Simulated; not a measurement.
# C₂H₅Br: a reaction over two bond lengths

A grid of calculations on C₂H₅Br, to see where the energy is lowest and how it rises around there.

Program: an electronic-structure code. Level of theory: RKS BHLYP-D4/def2-SVP. These are calculated values, not measurements.

### Step 1. Reference run: C2H5Br, relaxed

input.yaml

```yaml
crystal:
  periodic: [false, false, false]
  atoms:
    - { symbol: Br, position_ang: [-1.238419, -1.814344, 0.108106] }
    - { symbol: C, position_ang: [-0.247436, 0.060993, -0.706077] }
    - { symbol: H, position_ang: [-1.135543, 0.649766, -0.992277] }
    - { symbol: H, position_ang: [0.288763, -0.358208, -1.574362] }
    - { symbol: C, position_ang: [0.516945, 0.424897, 0.529041] }
    - { symbol: H, position_ang: [1.615307, 0.359746, 0.427646] }
    - { symbol: H, position_ang: [0.184626, 1.357567, 1.019349] }
    - { symbol: H, position_ang: [0.015757, -0.680417, 1.188675] }
basis:
  gaussian: { orbitals: def2-SVP }
hamiltonian:
  xc: { name: BHLYP }
  dispersion: d4
output:
  forces: true
relax:
  f_tol: 0.02
  max_steps: 120
  constraints: [{ distance: [0, 7] }, { distance: [0, 1] }, { distance: [4, 7] }]
  escape_saddle: false
```

On the command line:

```console
$ dft run input.yaml --threads 1 --pin off --max-ram 2560MiB --backend cpu --events-out ev --progress --plain --runs-dir out
```

What it wrote:

```text
Warning: RAYON_NUM_THREADS=1 ignored (pool sized by the plan → 1); use --threads N
The last accepted step is kept in <dir> (removed where the run ends without a failure and the disk answers)
Engine: dft, x86_64-unknown-linux-gnu
Functional definition: BHLYP
  parameter a = 0.5
  exchange = (1 - a)*b88_x + a*exact_x
  correlation = lyp_c
937 factors; integrals over basis functions are off by at most 3.7e-4 eV
mean field evaluation 1: about -72185.6958 eV, gradient 3.0e1 eV
mean field evaluation 2: about -72185.7692 eV, gradient 2.9e1 eV
mean field evaluation 4: about -72187.9629 eV, gradient 1.7e0 eV
mean field evaluation 8: about -72187.9980 eV, gradient 7.6e-2 eV
mean field evaluation 16: about -72187.9980 eV, gradient 3.6e-5 eV
mean field -72187.99803192 eV, -2652.8599968907 hartree, gradient 3.6e-5 eV, S^2 0.000000; 0 other end points of the search recorded, 0 dependent functions left out
the calculation of the forces begins
reference -72187.99818786 eV, -2652.8600026214 hartree; 26, 26 occupied and 59, 59 virtual orbitals, 937 factors
relax step   1: F+E_penalty+E_count = -72188.14478105 eV  Δ(F+E_penalty+E_count) = +0.000e0 eV  max|allowed force component| = 5.549e-1 eV/Å  Δτ_max = 0.0000 Å  (27 SCF iters, accepted)
  distance Br 0 - H 7 held at 2.006583 Å   reaction = -1.9197e0 eV/Å
  distance Br 0 - C 1 held at 2.271966 Å   reaction = +1.7206e0 eV/Å
  distance C 4 - H 7 held at 1.381313 Å   reaction = +3.8163e0 eV/Å
these checks for a lower state are left out or cut short: starts, cluster_reference, orbital_swaps, neighbouring_geometries, increment
937 factors; integrals over basis functions are off by at most 3.4e-4 eV
mean field -72188.01829738 eV, -2652.8607416324 hartree, gradient 2.0e-5 eV, S^2 0.000000; 0 other end points of the search recorded, 0 dependent functions left out
the calculation of the forces begins
reference -72188.01845272 eV, -2652.8607473411 hartree; 26, 26 occupied and 59, 59 virtual orbitals, 937 factors
relax step   2: F+E_penalty+E_count = -72188.16520110 eV  Δ(F+E_penalty+E_count) = -2.042e-2 eV  max|allowed force component| = 1.354e-1 eV/Å  Δτ_max = 0.0274 Å  (32 SCF iters, accepted)
  distance Br 0 - H 7 held at 2.006583 Å   reaction = -1.9912e0 eV/Å
  distance Br 0 - C 1 held at 2.271966 Å   reaction = +1.8752e0 eV/Å
  distance C 4 - H 7 held at 1.381313 Å   reaction = +3.8924e0 eV/Å
these checks for a lower state are left out or cut short: starts, cluster_reference, orbital_swaps, neighbouring_geometries, increment
937 factors; integrals over basis functions are off by at most 3.4e-4 eV
mean field -72188.02135882 eV, -2652.8608541385 hartree, gradient 1.0e-5 eV, S^2 0.000000; 0 other end points of the search recorded, 0 dependent functions left out
the calculation of the forces begins
reference -72188.02151419 eV, -2652.8608598480 hartree; 26, 26 occupied and 59, 59 virtual orbitals, 937 factors
relax step   3: F+E_penalty+E_count = -72188.16822518 eV  Δ(F+E_penalty+E_count) = -3.024e-3 eV  max|allowed force component| = 3.127e-2 eV/Å  Δτ_max = 0.0144 Å  (26 SCF iters, accepted)
  distance Br 0 - H 7 held at 2.006583 Å   reaction = -1.9669e0 eV/Å
  distance Br 0 - C 1 held at 2.271966 Å   reaction = +1.8790e0 eV/Å
  distance C 4 - H 7 held at 1.381313 Å   reaction = +3.9303e0 eV/Å
these checks for a lower state are left out or cut short: starts, cluster_reference, orbital_swaps, neighbouring_geometries, increment
937 factors; integrals over basis functions are off by at most 3.4e-4 eV
mean field evaluation 32: about -72187.9926 eV, gradient 3.9e-1 eV
mean field -72188.02118569 eV, -2652.8608477759 hartree, gradient 1.3e-5 eV, S^2 0.000000; 0 other end points of the search recorded, 0 dependent functions left out
the calculation of the forces begins
reference -72188.02134108 eV, -2652.8608534862 hartree; 26, 26 occupied and 59, 59 virtual orbitals, 937 factors
relax step   4: F+E_penalty+E_count = -72188.16807119 eV  Δ(F+E_penalty+E_count) = +1.540e-4 eV  max|allowed force component| = 3.480e-2 eV/Å  Δτ_max = 0.0068 Å  (27 SCF iters, rejected (line search))
  distance Br 0 - H 7 held at 2.006583 Å   reaction = -1.9477e0 eV/Å
  distance Br 0 - C 1 held at 2.271966 Å   reaction = +1.8537e0 eV/Å
  distance C 4 - H 7 held at 1.381313 Å   reaction = +3.9790e0 eV/Å
these checks for a lower state are left out or cut short: starts, cluster_reference, orbital_swaps, neighbouring_geometries, increment
937 factors; integrals over basis functions are off by at most 3.4e-4 eV
mean field -72188.02146670 eV, -2652.8608581030 hartree, gradient 1.9e-5 eV, S^2 0.000000; 0 other end points of the search recorded, 0 dependent functions left out
the calculation of the forces begins
reference -72188.02162207 eV, -2652.8608638127 hartree; 26, 26 occupied and 59, 59 virtual orbitals, 937 factors
relax step   5: F+E_penalty+E_count = -72188.16834426 eV  Δ(F+E_penalty+E_count) = -1.191e-4 eV  max|allowed force component| = 5.276e-3 eV/Å  Δτ_max = 0.0034 Å  (26 SCF iters, accepted)
  distance Br 0 - H 7 held at 2.006583 Å   reaction = -1.9607e0 eV/Å
  distance Br 0 - C 1 held at 2.271966 Å   reaction = +1.8705e0 eV/Å
  distance C 4 - H 7 held at 1.381313 Å   reaction = +3.9451e0 eV/Å
937 factors; integrals over basis functions are off by at most 3.4e-4 eV
mean field -72188.02146670 eV, -2652.8608581030 hartree, gradient 1.9e-5 eV, S^2 0.000000; 1 other end points of the search recorded, 0 dependent functions left out
the calculation of the forces begins
reference -72188.02162207 eV, -2652.8608638127 hartree; 26, 26 occupied and 59, 59 virtual orbitals, 937 factors
Total energy: -72188.16849963 eV, -2652.8662614634 hartree
Atom 0 at    -1.233286    -1.812336     0.110331 Å, force    -0.408503     0.438628    -1.736836 eV/Å
Atom 1 at    -0.246526     0.063376    -0.708105 Å, force    -0.812607    -1.545680     0.673750 eV/Å
Atom 2 at    -1.117231     0.650078    -0.983436 Å, force     0.000176     0.001157     0.001950 eV/Å
Atom 3 at     0.289297    -0.342463    -1.560351 Å, force     0.001703     0.000732     0.000991 eV/Å
Atom 4 at     0.510779     0.418081     0.525947 Å, force    -1.413912    -3.140255     1.918909 eV/Å
Atom 5 at     1.593071     0.359977     0.418364 Å, force     0.000372    -0.002037     0.001384 eV/Å
Atom 6 at     0.187571     1.345047     0.997688 Å, force    -0.000703    -0.000588     0.001607 eV/Å
Atom 7 at     0.016326    -0.681760     1.199663 Å, force     2.633473     4.248042    -0.861755 eV/Å
Dipole moment:     0.246026     0.471303    -0.210635 e Å
```

Run time: 19 s. Hardware: 1 thread of Intel Xeon Platinum 8488C (Sapphire Rapids), shared host; peak memory 0.19 GiB.

Along the way:

```tsv
step	energy from step 1 (eV)	largest force component (eV/Å)
1	0.0000	0.5549
2	-0.0204	0.1354
3	-0.0234	0.0313
4	-0.0233	0.0348
5	-0.0236	0.0053
```

Close pairs (by a distance rule), those that changed most:

```tsv
bond	before (Å)	after (Å)	change (Å)
C2–H3	1.103	1.085	-0.018
C2–H4	1.103	1.085	-0.018
C5–H6	1.105	1.089	-0.016
C5–H7	1.105	1.089	-0.016
C2–C5	1.497	1.491	-0.007
```

### Step 2. The grid

The axes are (1) distance Br1–H8 (bond that forms): 9 values from 1.359 to 2.559 Å; (2) distance Br1–C2 (bond that breaks): 9 values from 1.764 to 3.564 Å.

Relaxed at each point: all other coordinates. Energies count from a guessed transition structure relaxed with its forming and breaking bonds held. Points are written as (first, second).

Below, 3 of the grid's runs; all are launched alike.

### Step 3. Point (2.559 Å, 1.898 Å)

input.yaml

```yaml
crystal:
  periodic: [false, false, false]
  atoms:
    - { symbol: Br, position_ang: [-1.513505, -1.483625, -0.031135] }
    - { symbol: C, position_ang: [-0.330127, -0.130718, -0.640779] }
    - { symbol: H, position_ang: [-0.901329, 0.665726, -1.112438] }
    - { symbol: H, position_ang: [0.309492, -0.564624, -1.405413] }
    - { symbol: C, position_ang: [0.468563, 0.326451, 0.54327] }
    - { symbol: H, position_ang: [1.467244, 0.722331, 0.3385] }
    - { symbol: H, position_ang: [-0.071032, 1.048848, 1.157717] }
    - { symbol: H, position_ang: [0.570693, -0.584388, 1.150378] }
basis:
  gaussian: { orbitals: def2-SVP }
hamiltonian:
  xc: { name: BHLYP }
  dispersion: d4
output:
  forces: true
relax:
  f_tol: 0.02
  max_steps: 50
  escape_saddle: false
  constraints: [{ distance: [0, 7] }, { distance: [0, 1] }]
scf:
  lower_state_search: "off"
```

On the command line:

```console
$ dft run input.yaml --threads 1 --pin off --max-ram 2560MiB --backend cpu --events-out ev --progress --plain --runs-dir out
```

What it wrote:

```text
Warning: RAYON_NUM_THREADS=1 ignored (pool sized by the plan → 1); use --threads N
[... 6 set-up lines as earlier in the session ...]
these checks for a lower state are left out or cut short: stability, starts, cluster_reference, orbital_swaps, neighbouring_geometries, increment
929 factors; integrals over basis functions are off by at most 4.0e-4 eV
mean field evaluation 1: about -72187.6006 eV, gradient 3.2e1 eV
mean field evaluation 2: about -72188.1698 eV, gradient 2.8e1 eV
mean field evaluation 4: about -72190.0763 eV, gradient 1.2e0 eV
mean field evaluation 8: about -72190.1109 eV, gradient 1.2e-2 eV
mean field evaluation 16: about -72190.1109 eV, gradient 4.9e-6 eV
mean field -72190.11091237 eV, -2652.9376438149 hartree, gradient 4.9e-6 eV, S^2 0.000000; 0 other end points of the search recorded, 0 dependent functions left out
the calculation of the forces begins
reference -72190.11106186 eV, -2652.9376493085 hartree; 26, 26 occupied and 59, 59 virtual orbitals, 929 factors
relax step   1: F+E_penalty+E_count = -72190.25837826 eV  Δ(F+E_penalty+E_count) = +0.000e0 eV  max|allowed force component| = 9.581e-1 eV/Å  Δτ_max = 0.0000 Å  (13 SCF iters, accepted)
  distance Br 0 - H 7 held at 2.559000 Å   reaction = -6.3054e-1 eV/Å
  distance Br 0 - C 1 held at 1.898001 Å   reaction = -9.0757e-1 eV/Å
these checks for a lower state are left out or cut short: stability, starts, cluster_reference, orbital_swaps, neighbouring_geometries, increment
929 factors; integrals over basis functions are off by at most 4.0e-4 eV
mean field -72190.13358792 eV, -2652.9384771259 hartree, gradient 1.3e-6 eV, S^2 0.000000; 0 other end points of the search recorded, 0 dependent functions left out
the calculation of the forces begins
reference -72190.13373760 eV, -2652.9384826267 hartree; 26, 26 occupied and 59, 59 virtual orbitals, 929 factors
relax step   2: F+E_penalty+E_count = -72190.28136971 eV  Δ(F+E_penalty+E_count) = -2.299e-2 eV  max|allowed force component| = 2.217e-1 eV/Å  Δτ_max = 0.0330 Å  (20 SCF iters, accepted)
  distance Br 0 - H 7 held at 2.559000 Å   reaction = -7.5173e-1 eV/Å
  distance Br 0 - C 1 held at 1.898001 Å   reaction = -7.6759e-1 eV/Å
these checks for a lower state are left out or cut short: stability, starts, cluster_reference, orbital_swaps, neighbouring_geometries, increment
929 factors; integrals over basis functions are off by at most 4.0e-4 eV
mean field -72190.13552327 eV, -2652.9385482489 hartree, gradient 2.5e-6 eV, S^2 0.000000; 0 other end points of the search recorded, 0 dependent functions left out
the calculation of the forces begins
reference -72190.13567291 eV, -2652.9385537482 hartree; 26, 26 occupied and 59, 59 virtual orbitals, 929 factors
relax step   3: F+E_penalty+E_count = -72190.28324000 eV  Δ(F+E_penalty+E_count) = -1.870e-3 eV  max|allowed force component| = 5.374e-2 eV/Å  Δτ_max = 0.0116 Å  (14 SCF iters, accepted)
  distance Br 0 - H 7 held at 2.559000 Å   reaction = -7.7940e-1 eV/Å
  distance Br 0 - C 1 held at 1.898001 Å   reaction = -7.6767e-1 eV/Å
these checks for a lower state are left out or cut short: stability, starts, cluster_reference, orbital_swaps, neighbouring_geometries, increment
929 factors; integrals over basis functions are off by at most 4.0e-4 eV
mean field evaluation 32: about -72190.1356 eV, gradient 2.0e-4 eV
mean field -72190.13564075 eV, -2652.9385525663 hartree, gradient 2.4e-6 eV, S^2 0.000000; 0 other end points of the search recorded, 0 dependent functions left out
the calculation of the forces begins
reference -72190.13579038 eV, -2652.9385580649 hartree; 26, 26 occupied and 59, 59 virtual orbitals, 929 factors
relax step   4: F+E_penalty+E_count = -72190.28338043 eV  Δ(F+E_penalty+E_count) = -1.404e-4 eV  max|allowed force component| = 1.094e-2 eV/Å  Δτ_max = 0.0046 Å  (13 SCF iters, accepted)
  distance Br 0 - H 7 held at 2.559000 Å   reaction = -7.8304e-1 eV/Å
  distance Br 0 - C 1 held at 1.898001 Å   reaction = -7.6944e-1 eV/Å
Total energy: -72190.28353005 eV, -2652.9439873979 hartree
Atom 0 at    -1.518310    -1.457616    -0.032564 Å, force    -1.132009    -0.803906    -0.112621 eV/Å
Atom 1 at    -0.315306    -0.122464    -0.642941 Å, force     0.485421     0.542085    -0.248110 eV/Å
Atom 2 at    -0.894710     0.670243    -1.115117 Å, force     0.000489    -0.000363    -0.000264 eV/Å
Atom 3 at     0.315165    -0.589512    -1.398562 Å, force     0.000608    -0.002621     0.000885 eV/Å
Atom 4 at     0.472763     0.316824     0.565858 Å, force     0.004614     0.009201    -0.010944 eV/Å
Atom 5 at     1.443689     0.744919     0.304712 Å, force    -0.000019     0.001954     0.003348 eV/Å
Atom 6 at    -0.085762     1.033857     1.170917 Å, force    -0.001904    -0.004037     0.003031 eV/Å
Atom 7 at     0.582470    -0.596250     1.147796 Å, force     0.642800     0.257685     0.364676 eV/Å
Dipole moment:     0.260126     0.271671    -0.095994 e Å
Checks for a lower state left out: stability, starts, cluster_reference, orbital_swaps, neighbouring_geometries, increment
```

Run time: 14 s. Hardware: 1 thread of Intel Xeon Platinum 8488C (Sapphire Rapids), shared host; peak memory 0.17 GiB.

Energy on the map's scale: −2.12 eV.

### Step 4. Grid point (1.359 Å, 2.521 Å)

input.yaml

```yaml
crystal:
  periodic: [false, false, false]
  atoms:
    - { symbol: Br, position_ang: [-1.256415, -1.832547, 0.082178] }
    - { symbol: C, position_ang: [-0.084682, 0.269754, -0.668032] }
    - { symbol: H, position_ang: [-1.094553, 0.619747, -0.834687] }
    - { symbol: H, position_ang: [0.33241, -0.384925, -1.421385] }
    - { symbol: C, position_ang: [0.69059, 0.833502, 0.2522] }
    - { symbol: H, position_ang: [1.733137, 0.551202, 0.368445] }
    - { symbol: H, position_ang: [0.299283, 1.560741, 0.957972] }
    - { symbol: H, position_ang: [-0.61977, -1.617477, 1.263411] }
basis:
  gaussian: { orbitals: def2-SVP }
hamiltonian:
  xc: { name: BHLYP }
  dispersion: d4
output:
  forces: true
relax:
  f_tol: 0.02
  max_steps: 50
  escape_saddle: false
  constraints: [{ distance: [0, 7] }, { distance: [0, 1] }]
scf:
  lower_state_search: "off"
```

On the command line:

```console
$ dft run input.yaml --threads 1 --pin off --max-ram 2560MiB --backend cpu --events-out ev --progress --plain --runs-dir out
```

What it wrote:

```text
Warning: RAYON_NUM_THREADS=1 ignored (pool sized by the plan → 1); use --threads N
[... 6 set-up lines as earlier in the session ...]
these checks for a lower state are left out or cut short: stability, starts, cluster_reference, orbital_swaps, neighbouring_geometries, increment
932 factors; integrals over basis functions are off by at most 3.8e-4 eV
mean field evaluation 1: about -72184.9795 eV, gradient 3.5e1 eV
mean field evaluation 2: about -72186.3336 eV, gradient 2.7e1 eV
mean field evaluation 4: about -72188.2863 eV, gradient 1.4e0 eV
mean field evaluation 8: about -72188.3282 eV, gradient 2.1e-2 eV
mean field evaluation 16: about -72188.3282 eV, gradient 1.8e-6 eV
mean field -72188.32820552 eV, -2652.8721305464 hartree, gradient 1.8e-6 eV, S^2 0.000000; 0 other end points of the search recorded, 0 dependent functions left out
the calculation of the forces begins
reference -72188.32835951 eV, -2652.8721362058 hartree; 26, 26 occupied and 59, 59 virtual orbitals, 932 factors
relax step   1: F+E_penalty+E_count = -72188.47625567 eV  Δ(F+E_penalty+E_count) = +0.000e0 eV  max|allowed force component| = 4.130e-2 eV/Å  Δτ_max = 0.0000 Å  (14 SCF iters, accepted)
  distance Br 0 - H 7 held at 1.359001 Å   reaction = -1.6659e0 eV/Å
  distance Br 0 - C 1 held at 2.521000 Å   reaction = -2.7285e0 eV/Å
these checks for a lower state are left out or cut short: stability, starts, cluster_reference, orbital_swaps, neighbouring_geometries, increment
932 factors; integrals over basis functions are off by at most 3.8e-4 eV
mean field -72188.32870397 eV, -2652.8721488643 hartree, gradient 2.7e-6 eV, S^2 0.000000; 0 other end points of the search recorded, 0 dependent functions left out
the calculation of the forces begins
reference -72188.32885746 eV, -2652.8721545051 hartree; 26, 26 occupied and 59, 59 virtual orbitals, 932 factors
relax step   2: F+E_penalty+E_count = -72188.47625749 eV  Δ(F+E_penalty+E_count) = -1.822e-6 eV  max|allowed force component| = 7.214e-2 eV/Å  Δτ_max = 0.0598 Å  (21 SCF iters, accepted)
  distance Br 0 - H 7 held at 1.359001 Å   reaction = -1.6146e0 eV/Å
  distance Br 0 - C 1 held at 2.521000 Å   reaction = -2.7621e0 eV/Å
these checks for a lower state are left out or cut short: stability, starts, cluster_reference, orbital_swaps, neighbouring_geometries, increment
932 factors; integrals over basis functions are off by at most 3.8e-4 eV
mean field -72188.32960988 eV, -2652.8721821559 hartree, gradient 2.6e-6 eV, S^2 0.000000; 0 other end points of the search recorded, 0 dependent functions left out
the calculation of the forces begins
reference -72188.32976361 eV, -2652.8721878055 hartree; 26, 26 occupied and 59, 59 virtual orbitals, 932 factors
relax step   3: F+E_penalty+E_count = -72188.47756386 eV  Δ(F+E_penalty+E_count) = -1.306e-3 eV  max|allowed force component| = 1.910e-2 eV/Å  Δτ_max = 0.0179 Å  (21 SCF iters, accepted)
  distance Br 0 - H 7 held at 1.359001 Å   reaction = -1.6326e0 eV/Å
  distance Br 0 - C 1 held at 2.521000 Å   reaction = -2.7459e0 eV/Å
Total energy: -72188.47771759 eV, -2652.8776250140 hartree
Atom 0 at    -1.267151    -1.842424     0.072968 Å, force    -2.075737    -2.600634    -0.596476 eV/Å
Atom 1 at    -0.086164     0.261595    -0.657661 Å, force     1.286972     2.294123    -0.798451 eV/Å
Atom 2 at    -1.097343     0.608712    -0.822778 Å, force     0.003379    -0.001128     0.002404 eV/Å
Atom 3 at     0.329515    -0.395891    -1.409433 Å, force    -0.000467     0.001568     0.004007 eV/Å
Atom 4 at     0.691530     0.832282     0.256578 Å, force    -0.007530     0.000455    -0.019099 eV/Å
Atom 5 at     1.735736     0.554664     0.369055 Å, force    -0.001795    -0.004689     0.007473 eV/Å
Atom 6 at     0.301988     1.564124     0.958542 Å, force     0.000083    -0.006022     0.006702 eV/Å
Atom 7 at    -0.608111    -1.583064     1.232831 Å, force     0.795095     0.316328     1.393442 eV/Å
Dipole moment:     0.030866    -0.024132     0.116550 e Å
Checks for a lower state left out: stability, starts, cluster_reference, orbital_swaps, neighbouring_geometries, increment
```

It took 9.4 s on 1 thread of Intel Xeon Platinum 8488C (Sapphire Rapids), shared host; peak memory 0.17 GiB.

Step by step:

```tsv
step	energy from step 1 (eV)	largest force component (eV/Å)
1	0.0000	0.0413
2	0.0000	0.0721
3	-0.0013	0.0191
```

Close pairs (by a distance rule), those that changed most:

```tsv
bond	before (Å)	after (Å)	change (Å)
C2–C5	1.329	1.329	+0.000
C2–H3	1.082	1.082	+0.000
C2–H4	1.082	1.082	+0.000
C5–H7	1.086	1.086	-0.000
C5–H6	1.086	1.086	-0.000
Br1–H8	1.359	1.359	+0.000
```

Energy on the map's scale: −0.31 eV.

(Continued in part 2 of 2.)
